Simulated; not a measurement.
# CH9AlAsN: the cost of one run

Method: PBE0-D4, def2-SVP first, then def2-TZVP; program: unnamed code, Gaussian basis.

152 further runs of the same task are left out: 152 set aside as unsound or not needed.

## 1. Starting geometry

The guess: 13 atoms, charge 0, spin multiplicity 1.

Atoms are counted from 1 here; the program's logs count them from 0.

Bond lengths: Al1–N2 1.932 Å, Al1–H4 1.562 Å, Al1–H5 1.561 Å, Al1–H6 1.768 Å, Al1–As7 2.573 Å, N2–C3 1.456 Å, N2–H8 1.017 Å, C3–H9 1.090 Å, C3–H10 1.092 Å, C3–H11 1.094 Å, As7–H12 1.522 Å, As7–H13 1.526 Å. Angles: N2–Al1–H4 109.3°, N2–Al1–H5 111.1°, N2–Al1–H6 42.8°, N2–Al1–As7 96.5°, H4–Al1–H5 117.2°, H4–Al1–H6 116.7°, H4–Al1–As7 111.9°, H5–Al1–H6 125.8°, H5–Al1–As7 108.9°, H6–Al1–As7 54.0°, Al1–N2–C3 125.6°, Al1–N2–H8 122.9°, C3–N2–H8 110.5°, N2–C3–H9 108.0°, N2–C3–H10 110.5°, N2–C3–H11 112.2°, H9–C3–H10 108.4°, H9–C3–H11 109.1° and more.

As a file:

```xyz
13

Al   -0.5108    0.7609    0.7509
N     0.5852   -0.7202    0.1686
C     0.0904   -2.0059   -0.3042
H    -2.0025    0.3026    0.8210
H     0.0890    1.4363    2.0244
H     0.3912    0.3072   -0.7006
As   -0.0635    2.2712   -1.2837
H     1.5880   -0.7636    0.3339
H    -0.9873   -1.9211   -0.4474
H     0.2791   -2.7846    0.4383
H     0.5538   -2.3045   -1.2492
H     1.0444    2.6405   -0.3081
H    -1.0568    2.7813   -0.2437
```

Distances that are to change: Al1–As7 2.57 Å, N2–H6 1.36 Å, Al1–N2 1.93 Å, H6–As7 2.10 Å.

## 2. Constrained relaxation of the guess

hold/in.yaml

```yaml
crystal:
  periodic: [false, false, false]
  atoms:
    - {symbol: Al, position_ang: [-0.510800, 0.760900, 0.750900]}
    - {symbol: N, position_ang: [0.585200, -0.720200, 0.168600]}
    - {symbol: C, position_ang: [0.090400, -2.005900, -0.304200]}
    - {symbol: H, position_ang: [-2.002500, 0.302600, 0.821000]}
    - {symbol: H, position_ang: [0.089000, 1.436300, 2.024400]}
    - {symbol: H, position_ang: [0.391200, 0.307200, -0.700600]}
    - {symbol: As, position_ang: [-0.063500, 2.271200, -1.283700]}
    - {symbol: H, position_ang: [1.588000, -0.763600, 0.333900]}
    - {symbol: H, position_ang: [-0.987300, -1.921100, -0.447400]}
    - {symbol: H, position_ang: [0.279100, -2.784600, 0.438300]}
    - {symbol: H, position_ang: [0.553800, -2.304500, -1.249200]}
    - {symbol: H, position_ang: [1.044400, 2.640500, -0.308100]}
    - {symbol: H, position_ang: [-1.056800, 2.781300, -0.243700]}
basis:
  gaussian: {orbitals: def2-SVP}
hamiltonian: {xc: pbe0, dispersion: d4}
relax: {f_tol: 0.04, max_steps: 150, escape_saddle: false, constraints: [{distance: [0, 6]}, {distance: [1, 5]}, {distance: [0, 1]}, {distance: [5, 6]}]}
```

Run with:

```
dft run in.yaml --threads 8 --pin off --events-out ev --progress --plain --max-ram 19148MiB
```

**Question.** How long does this run take on 8 threads of Oxide Virtual Turin-like, shared host?

About 31 s.
